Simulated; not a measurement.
# SrB3Pt (Pm-3m): relaxation of cell and atoms with PBE+U

Aim: the relaxation of cell and atoms of SrB3Pt with PBE+U.

All numbers are computed with an electronic-structure code; they aren't measurements. Logs are shortened: lines on timing, memory, paths and dates and some standing lists are left out, and cuts for length are marked.

### 1 The crystal as given

The structure is cubic, space group Pm-3m (No. 221). Conventional cell: a = 4.541 Å, b = 4.541 Å, c = 4.541 Å, α = 90.00°, β = 90.00°, γ = 90.00°. Around Sr (site symmetry m-3m) lie 6 B at 2.27 Å. B (site symmetry 4/mmm) has 2 Sr at 2.27 Å as nearest neighbours. Pt (site symmetry m-3m) has 12 B at 3.21 Å as nearest neighbours.

The cell was built by a generator and needn't be a form met in nature.

### 2 Relaxation of cell and atoms, PBE+U

input.yaml reads:

```yaml
crystal:
  lattice:
    - [4.54056, 0.0, 0.0]
    - [0.0, 4.54056, 0.0]
    - [0.0, 0.0, 4.54056]
  atoms:
    - { symbol: Sr, position: [0.0, 0.0, 0.0] }
    - { symbol: B, position: [0.5, 0.0, 0.0] }
    - { symbol: B, position: [0.0, 0.5, 0.0] }
    - { symbol: B, position: [0.0, 0.0, 0.5] }
    - { symbol: Pt, position: [0.5, 0.5, 0.5] }
hamiltonian:
  xc: pbe
  pseudopotentials: { kind: paw }
  hubbard: { sites: [{ species: Pt, l: d, u_eff: 4.0 }] }
kpoints:
  mp_grid: { grid: [5, 5, 5] }
scf:
  occupations: { method: fermi_dirac, width: 0.05 }
output:
  forces: true
  stress: true
  eigenvalues: true
relax:
  f_tol: 0.01
  max_steps: 40
  cell: { stress_tol: 0.05 }
```

Potentials or basis: built-in PAW.

Started as:

```sh
dft run input.yaml --threads 2 --pin off --max-ram 5632MiB --backend cpu --events-out ev --progress --plain --runs-dir out
```

The program printed:

```text
Warning: RAYON_NUM_THREADS=2 ignored (pool sized by the plan → 2); use --threads N
Sr: projections on atomic orbitals take those of the free atom [Ar 3d10] 4s2 4p6 5s2, of charge +0.00 (hamiltonian.pseudopotentials.projection_atoms); the dataset's partial waves leave at most 2.8e-6 of an orbital's norm unspanned inside its sphere
B: projections on atomic orbitals take those of the free atom [He] 2s2 2p1, of charge +0.00 (hamiltonian.pseudopotentials.projection_atoms); the dataset's partial waves leave at most 3.0e-9 of an orbital's norm unspanned inside its sphere
Pt: projections on atomic orbitals take those of the free atom [Kr 4d10 4f14] 5s2 5p6 5d9 6s1, of charge +0.00 (hamiltonian.pseudopotentials.projection_atoms); the dataset's partial waves leave at most 9.1e-5 of an orbital's norm unspanned inside its sphere
Engine: dft, x86_64-unknown-linux-gnu
Pseudopotentials: kind: paw
Pseudopotential: Sr, paw, valence charge 10, recommended cutoff 420 eV (normal), Sr.paw
Pseudopotential: B, paw, valence charge 3, recommended cutoff 420 eV (normal), B.paw
Pseudopotential: Pt, paw, valence charge 18, recommended cutoff 420 eV (normal), Pt.paw
Functional definition: PBE
  parameter kappa = 0.804
  parameter beta = 0.06672455060314922
  exchange = pbe_x(kappa = kappa, mu = beta*pi^2/3)
  correlation = pbe_c(beta = beta)
Crystal: 5 atoms, lattice volume = 93.611 Å³
Basis set: ecut = 420 eV, 1839 PW (Γ), exchange–correlation on 64×64×64 points (8 copies of the dense FFT grid, shifted against one another)
Bands: 24, of which v1, the nominal top of the filled ones, is band 19 counted from 1 (18 counted from 0)
Symmetry: 48 space group operations
Space group: Pm-3m (ITA 221), of the structure as read, at distance tolerance 4.5e-5 Å
k-points: 10 of 125
Non-local potential: Sr, projectors of the file, l = 0: 3, l = 1: 2, l = 2: 2
Non-local potential: B, projectors of the file, l = 0: 2, l = 1: 2, l = 2: 1
Non-local potential: Pt, projectors of the file, l = 0: 3, l = 1: 2, l = 2: 2, l = 3: 1
PAW form: soft (Blöchl's): semilocal exchange-correlation on the pseudo side does not see the compensation charge
PAW one-centre angular grid: Sr, 110 points (default); XC on 64 Gauss nodes
PAW one-centre angular grid: B, 110 points (default); XC on 64 Gauss nodes
PAW one-centre angular grid: Pt, 590 points (default); XC on 64 Gauss nodes
Initial density: superposition of atomic densities (chi_scale 0.1, normalization cell, long waves kept (reshape's long-wave potential 0.00 eV rms))
Initial wavefunctions: pseudopotential atomic-orbital guess
Functional: x = pbe(κ = 0.804, μ = 0.2195149727645171), c = pbe(β = 0.06672455060314922)
SCF iter   1: F=—  HF=-16533.352039 eV  |F-HF|=—  |Δ(HF+E_count)|=         —  Δρ=3.16e-1  dr2=2.80e2  ethr=3.10e-3  ⟨swp⟩=8.1  Hψ=1401  notcnv=0
preconditioner: auto → Kerker (q_TF=auto, 2.337 Å⁻¹)  [metal: Δε(μ)=0.080 eV  Ē_g=4.276 eV  σ=0.050 eV  W_gap=0.36  n_scr=18 (ndim 8)  ℏωp=17.6 eV  f_vac=0.000  D(μ)=6.89/eV (n_scr^D=80)]
SCF iter   2: F=—  HF=-16526.587655 eV  |F-HF|=—  |Δ(HF+E_count)|=    6.76e0  Δρ=1.70e-1  dr2=4.56e1  ethr=3.10e-3  ⟨swp⟩=4.4  Hψ=868  notcnv=0
SCF iter   3: F=—  HF=-16520.072841 eV  |F-HF|=—  |Δ(HF+E_count)|=    6.51e0  Δρ=9.20e-2  dr2=1.47e1  ethr=3.10e-3  ⟨swp⟩=2.9  Hψ=583  notcnv=0  defer=2
SCF iter   4: F=—  HF=-16517.790624 eV  |F-HF|=—  |Δ(HF+E_count)|=    2.28e0  Δρ=2.45e-2  dr2=9.41e-1  ethr=3.10e-3  ⟨swp⟩=2.9  Hψ=611  notcnv=0  defer=2
SCF iter   5: F=—  HF=-16517.700182 eV  |F-HF|=—  |Δ(HF+E_count)|=   9.04e-2  Δρ=7.09e-3  dr2=8.17e-2  ethr=2.54e-3  ⟨swp⟩=2.0  Hψ=417  notcnv=0  defer=2
SCF iter   6: F=—  HF=-16517.691846 eV  |F-HF|=—  |Δ(HF+E_count)|=   8.34e-3  Δρ=2.58e-3  dr2=9.20e-3  ethr=2.21e-4  ⟨swp⟩=2.0  Hψ=276  notcnv=0  defer=4
SCF iter   7: F=—  HF=-16517.691382 eV  |F-HF|=—  |Δ(HF+E_count)|=   4.64e-4  Δρ=4.17e-4  dr2=2.48e-4  ethr=2.49e-5  ⟨swp⟩=2.0  Hψ=287  notcnv=0  defer=4
SCF iter   8: F=—  HF=-16517.691476 eV  |F-HF|=—  |Δ(HF+E_count)|=   9.40e-5  Δρ=1.67e-4  dr2=6.54e-5  ethr=6.70e-7  ⟨swp⟩=2.1  Hψ=333  notcnv=0  defer=4
SCF iter   9: F=—  HF=-16517.691466 eV  |F-HF|=—  |Δ(HF+E_count)|=   1.06e-5  Δρ=3.76e-5  dr2=3.95e-6  ethr=1.77e-7  ⟨swp⟩=1.2  Hψ=251  notcnv=0  defer=4
SCF iter  10: F=—  HF=-16517.691465 eV  |F-HF|=—  |Δ(HF+E_count)|=   2.26e-7  Δρ=1.67e-5  dr2=6.19e-7  ethr=1.07e-8  ⟨swp⟩=1.3  Hψ=241  notcnv=0  defer=4
SCF iter  11: F=-16517.691465 eV  HF=-16517.691465 eV  |F-HF|=7.99e-9  |Δ(HF+E_count)|=   6.82e-8  Δρ=3.05e-6  dr2=1.26e-8  ethr=2.70e-10  ⟨swp⟩=8.4  Hψ=1248  notcnv=0
SCF 1 converged in 11 iterations: F = -16517.691465 eV  dr2 = 1.26e-8
relax step   1: F+E_penalty+E_count = -16517.69146536 eV  Δ(F+E_penalty+E_count) = +0.000e0 eV  max|allowed force component| = 1.661e-29 eV/Å  Δτ_max = 0.0000 Å  P = +1.951 GPa  Ω = 93.611 Å³  (11 SCF iters, dr2 threshold 1.00e-7 eV, accepted)
[... 73 lines left out ...]
SCF 7 converged in 6 iterations: F = -16517.797135 eV  dr2 = 5.88e-9
relax step   7: F+E_penalty+E_count = -16517.79713496 eV  Δ(F+E_penalty+E_count) = +1.883e-5 eV  max|allowed force component| = 6.746e-29 eV/Å  Δτ_max = 0.0000 Å  P = +0.003 GPa  Ω = 109.594 Å³  energy of the carried Pulay correction = -1.390e-4 eV  (6 SCF iters, dr2 threshold 1.35e-8 eV, accepted)
iter 1 solved again at ethr=8.27e-7 eV; its pass at ethr=3.10e-3 eV (dr2=3.06e-4 eV) is discarded
SCF iter   1: F=—  HF=-16517.797280 eV  |F-HF|=—  |Δ(HF+E_count)|=         —  Δρ=7.41e-6  dr2=1.54e-8  ethr=8.27e-7  ⟨swp⟩=3.2  Hψ=2032  notcnv=0
eigensolver tolerance schedule: the retry pair's looser diagonalisation over-reported the residual by 19843.94 of it (diagonalisation noise at an unbounded share of the residual, at the tolerance the schedule requests for it); recorded, not acted on — ethr = c·dr2/N_el stays at c = 1.0e-1
preconditioner: auto → Kerker (q_TF=auto, 2.277 Å⁻¹)  [metal: Δε(μ)=0.072 eV  Ē_g=6.890 eV  σ=0.050 eV  W_gap=0.31  n_scr=26 (ndim 8)  ℏωp=18.4 eV  f_vac=0.000  D(μ)=5.88/eV (n_scr^D=56)]
SCF iter   2: F=—  HF=-16517.797284 eV  |F-HF|=—  |Δ(HF+E_count)|=   4.44e-6  Δρ=4.14e-6  dr2=6.02e-9  ethr=4.17e-11  ⟨swp⟩=4.1  Hψ=711  notcnv=0
SCF iter   3: F=—  HF=-16517.797284 eV  |F-HF|=—  |Δ(HF+E_count)|=   1.20e-8  Δρ=9.97e-7  dr2=1.17e-9  ethr=1.63e-11  ⟨swp⟩=2.0  Hψ=422  notcnv=0
SCF iter   4: F=—  HF=-16517.797284 eV  |F-HF|=—  |Δ(HF+E_count)|=  9.68e-10  Δρ=5.57e-7  dr2=5.51e-10  ethr=3.17e-12  ⟨swp⟩=2.1  Hψ=318  notcnv=0
SCF iter   5: F=—  HF=-16517.797284 eV  |F-HF|=—  |Δ(HF+E_count)|=  1.09e-10  Δρ=3.49e-7  dr2=2.17e-10  ethr=1.49e-12  ⟨swp⟩=2.0  Hψ=299  notcnv=0
SCF iter   6: F=-16517.797284 eV  HF=-16517.797284 eV  |F-HF|=1.82e-11  |Δ(HF+E_count)|=  5.46e-11  Δρ=1.57e-7  dr2=4.94e-11  ethr=1.00e-12  ⟨swp⟩=3.6  Hψ=877  notcnv=0
SCF 8 converged in 6 iterations: F = -16517.797284 eV  dr2 = 4.94e-11
relax step   8: F+E_penalty+E_count = -16517.79728405 eV  Δ(F+E_penalty+E_count) = -1.491e-4 eV  max|allowed force component| = 5.348e-29 eV/Å  Δτ_max = 0.0000 Å  P = +0.002 GPa  Ω = 109.594 Å³  stress off target by 2.47e-3 GPa  SCF on the basis re-selected at this cell (its energy is not comparable with the rows above)  (6 SCF iters)
basis re-selected at this cell: Δ(F+E_penalty+E_count) = -1.491e-4 eV, ΔP = -0.000 GPa vs the last step (what re-selecting the basis moved, of the pressure what is left beyond the Pulay correction that the steps carried, after the strain that the cell walked since its last selection, with what the two solves' SCF thresholds leave and, on support functions, any second-order correction that the steps lacked; it is no measure of the basis error at this ecutwfc). This SCF's stress stands 2.47e-3 GPa from its target on what of the cell is left free (relax.cell.stress_tol is 5.00e-2 GPa) and its largest allowed force component is 5.35e-29 eV/Å (relax.f_tol is 1.00e-2 eV/Å): within both
SCF converged after 6 iterations
Free energy (F): -16517.797284 eV
Harris-Foulkes:  -16517.797284 eV  (|F-HF|=1.82e-11)
Internal energy: -16517.749757 eV  (E = F + TS)
E sigma→0 (E₀):  -16517.773520 eV
Entropy (-TS):   -0.047528 eV (-9.506 meV/atom)
Fermi energy:    5.246616 eV
--- Per-component energies (eV) ---
  E_band       = -505.737871
  E_kinetic    = 992.797413
  E_local      = -3656.868696  (includes V_loc(G=0)·N_el)
  E_nonlocal   = 455.102605
  E_hartree    = 1307.338049
  E_xc         = -515.584299
  E_vxc        = -558.030595  (∫ρ·V_xc dr)
  E_hubbard    = 1.235104  (on-site DFT+U / exact-exchange correction)
  E_vhub       = -16.185524  (the Hubbard potential's part of the band-sum identity)
  E_paw        = -12384.972120  (= ΣΔE_a)
  E_vpaw       = -337.229030  (= ΣTr[D̂ρ^β])
  E_aug_tail   = 0.000192  (compensation charges beyond the density's cutoff)
  E_ewald      = -2716.798005
  E_smearing   = -0.047528  (= −TS)
  E_closure    = 0.000000  (closes the sum)
  Σ components = -16517.797284   (vs F -16517.797284, Δ=0.00e0)
--- Forces (eV/Å), atoms counted from 1 ---
  atom   1  Sr     0.00000000    -0.00000000     0.00000000
  atom   2  B     -0.00000000    -0.00000000    -0.00000000
  atom   3  B      0.00000000    -0.00000000     0.00000000
  atom   4  B      0.00000000     0.00000000    -0.00000000
  atom   5  Pt    -0.00000000    -0.00000000    -0.00000000
  max |Σ_I F_I| component: 6.92e-29 eV/Å
--- Stress (GPa, compression-positive) ---
        0.002467       0.000000      -0.000000
        0.000000       0.002467       0.000000
       -0.000000       0.000000       0.002467
  P = ⅓ Tr σ = 0.0025 GPa (0.025 kbar)
--- Band table (eV; the first three rows and the last of 10) ---
  k-point 0: bands = ["-89.9242", "-44.2288", "-44.2288", "-44.2288", "-28.1820", "-10.6594", "-10.6594", "-10.6594", "-1.5822", "0.2771", "0.2771", "3.6079", "3.6079", "3.6926", "3.6926", "3.6926", "5.5240", "5.5240", "5.5240", "6.7994", "7.1780", "7.1780", "7.1780", "8.5395"]
  k-point 1: bands = ["-89.9242", "-44.2288", "-44.2288", "-44.2288", "-28.1818", "-10.6910", "-10.6565", "-10.6565", "-1.3351", "0.3532", "0.4109", "3.4284", "3.5747", "3.5747", "3.6608", "3.7057", "4.7723", "5.5760", "5.5760", "7.0162", "7.0162", "7.1261", "7.2246", "8.1507"]
  k-point 2: bands = ["-89.9242", "-44.2289", "-44.2288", "-44.2288", "-28.1814", "-10.7410", "-10.6518", "-10.6518", "-0.8603", "0.4912", "0.5975", "3.1355", "3.4159", "3.4159", "3.7090", "3.7271", "4.4775", "5.5008", "5.5055", "5.5055", "6.9972", "6.9972", "7.2889", "8.4022"]
  k-point 9: bands = ["-89.9242", "-44.2289", "-44.2289", "-44.2289", "-28.1804", "-10.7219", "-10.7215", "-10.7215", "0.7583", "1.0605", "1.0605", "3.1698", "3.3570", "3.3570", "3.8839", "3.8839", "4.2735", "4.2735", "4.3970", "4.8669", "5.3170", "5.3170", "6.4093", "8.4468"]
Occupation matrices written to <dir>
--- Relaxed structure (6 steps of the walk, 6 accepted, 2 SCFs on fresh bases) ---
  F+E_penalty+E_count = -16517.79728405 eV   max|allowed force component| = 5.348e-29 eV/Å   (the final SCF, on the basis selected at the relaxed cell)
  cell:  # Å, volume = 109.5941 Å³
    - [4.785519261326984, 3.2098832406453954e-34, 1.5888922041194692e-33]
    - [-3.274080905458301e-33, 4.785519261326984, 0.0]
    - [9.46915555990391e-34, 0.0, 4.785519261326984]
  atoms:
    - { symbol: Sr, position: [-1.6259517445903715e-35, -5.522933915420525e-37, 7.069355412162624e-37] }
    - { symbol: B, position: [0.49999999999999994, 1.1045867823767777e-37, -1.7673388525102076e-37] }
    - { symbol: B, position: [-3.004476049691681e-36, 0.49999999999999994, -1.76733885206015e-37] }
    - { symbol: B, position: [-4.7718149024784235e-36, -6.6275206978616755e-37, 0.49999999999999994] }
    - { symbol: Pt, position: [0.49999999999999994, 0.49999999999999994, 0.49999999999999994] }
```

It took 4.2 s on 2 threads of AMD EPYC 9R45 (Zen 5), shared host; peak memory 0.45 GiB.

Results:

- Free energy: -16517.7973 eV
- Relaxed volume: 21.92 Å³/atom
- Relaxed cell: a = 4.786 Å, b = 4.786 Å, c = 4.786 Å, α = 90.00°, β = 90.00°, γ = 90.00°
- Space group after relaxing (to 0.05 Å): Pm-3m (No. 221)
- Energy gained by relaxing: 21.2 meV/atom
- Ionic steps: 8
- Pressure after relaxing: 0.0 GPa
- Band gap on the k mesh: none (metal or under the smearing width)

Step by step:
| step | energy change (eV) | largest force (eV/Å) | volume (Å³) |
| --- | --- | --- | --- |
| 1 | 0.0000 | 0.0000 | 93.61 |
| 2 | -0.0353 | 0.0000 | 96.87 |
| 3 | -0.0949 | 0.0000 | 111.56 |
| 4 | -0.0983 | 0.0000 | 108.60 |
| 5 | -0.0983 | 0.0000 | 109.09 |
| 6 | -0.1057 | 0.0000 | 109.09 |
| 7 | -0.1057 | 0.0000 | 109.59 |
| 8 | -0.1058 | 0.0000 | 109.59 |

Final structure:
```xyz
5
Lattice="4.7855 0.0000 0.0000 0.0000 4.7855 0.0000 0.0000 0.0000 4.7855" Properties=species:S:1:pos:R:3 pbc="T T T"
Sr    0.0000    0.0000    0.0000
B     2.3928    0.0000    0.0000
B     0.0000    2.3928    0.0000
B     0.0000    0.0000    2.3928
Pt    2.3928    2.3928    2.3928
```

Eigenvalues of the final occupation matrices:
```tsv
site	spin	trace	eigenvalues
site 1	1	4.66	0.91 0.91 0.91 0.97 0.97
```

Caveat: the volume moved by over 15 %; the plane-wave basis is chosen anew once the cell has moved, so the energies of steps on either side of that aren't comparable; U without spin polarisation on a metal has little footing; the U is typed as a test and isn't derived for this compound.
